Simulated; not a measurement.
# BH (SMILES [BH]) at revPBE/def2-TZVPPD

Aim: the electronic atomisation energy of BH at revPBE/def2-TZVPPD, from 3 runs. 

The results are computed with an electronic-structure code.

36 further runs of the same task are left out: 36 set aside as unsound or not needed.

## 1. Starting point

BH: 2 atoms, total charge 0, spin state singlet. SMILES: `[BH]`. The bond length is the measured one.

Bond lengths: B1–H2 1.232 Å.

## 2. A single-point energy at revPBE/def2-TZVPPD

Input file in.yaml:

```yaml
crystal:
  periodic: [false, false, false]
  atoms:
    - symbol: B
      position_ang: [0.000000, 0.000000, 0.000000]
    - symbol: H
      position_ang: [0.000000, 0.000000, 1.232400]
basis:
  gaussian:
    orbitals: def2-TZVPPD.json
accuracy: high
output: {orbitals: {seedname: orbitals}}
hamiltonian:
  xc: {name: revPBE}
```

The basis set def2-TZVPPD is read from a file made from the Basis Set Exchange's data (not shown).

Launch:

```
$ dft run in.yaml --threads 1 --pin off --max-ram 3480MiB --events-out events.jsonl --progress --plain --runs-dir runs
```

Log:

```text
Warning: RAYON_NUM_THREADS=1 ignored (pool sized by the plan → 1); use --threads N
Functional definition: revPBE
  name "revPBE"
  parameter kappa = 1.245
  parameter beta = 0.06672455060314922
  exchange = pbe_x(kappa = kappa, mu = beta*pi^2/3)
  correlation = pbe_c(beta = beta)
691 factors; integrals over basis functions are off by at most 3.4e-9 eV
mean field evaluation 1: about -687.6495 eV, gradient 9.6e0 eV
mean field evaluation 2: about -687.9347 eV, gradient 4.5e0 eV
mean field evaluation 4: about -688.0296 eV, gradient 1.4e-1 eV
mean field evaluation 8: about -688.0291 eV, gradient 1.0e-3 eV
mean field evaluation 16: about -688.0291 eV, gradient 1.2e-8 eV
mean field -688.02914683 eV, -25.2846047829 hartree, gradient 1.2e-8 eV, S^2 0.000000; 0 other end points of the search recorded, 0 dependent functions left out
reference -688.02915074 eV, -25.2846049268 hartree; 3, 3 occupied and 51, 51 virtual orbitals, 691 factors
Total energy: -688.02915074 eV, -25.2846049268 hartree
```

Run time: 0.66 s. Hardware: 1 thread of Arm Neoverse V2, shared host.

## 3. The B atom, same level

Input file job.yaml:

```yaml
crystal:
  periodic: [false, false, false]
  atoms:
    - symbol: B
      position_ang: [0.000000, 0.000000, 0.000000]
basis:
  gaussian: {orbitals: def2-TZVPPD.json}
magnetization: {spin_polarized: true, initial_magnetization: 1}
hamiltonian: {xc: {name: revPBE}}
accuracy: high
```

The basis set def2-TZVPPD is read from a file made from the Basis Set Exchange's data (not shown).

Run the same way, it converges to -24.65292 Eh (log not shown).

## 4. The H atom

Input file input.yaml:

```yaml
crystal:
  periodic: [false, false, false]
  atoms:
    - {symbol: H, position_ang: [0.000000, 0.000000, 0.000000]}
basis:
  gaussian:
    orbitals: def2-TZVPPD.json
magnetization:
  spin_polarized: true
  initial_magnetization: 1
hamiltonian:
  xc: {name: revPBE}
accuracy: high
```

The basis set def2-TZVPPD is read from a file made from the Basis Set Exchange's data (not shown).

Run the same way, it converges to -0.50412 Eh (log not shown).

## 5. Outcome

At revPBE/def2-TZVPPD:

| quantity | value |
| --- | --- |
| molecule: total energy | -25.28460 Eh |
| molecule: HOMO energy | -5.52 eV |
| molecule: LUMO energy | -3.41 eV |
| molecule: HOMO–LUMO gap | 2.12 eV |
| B atom: total energy | -24.65292 Eh |
| B atom: ⟨S²⟩ | 0.754 |
| H atom: total energy | -0.50412 Eh |
| H atom: ⟨S²⟩ | 0.750 |
| electronic atomisation energy | 3.471 eV |

Taking the molecule apart into free atoms costs 3.47 eV (335 kJ/mol), before zero-point energy and without spin-orbit coupling.
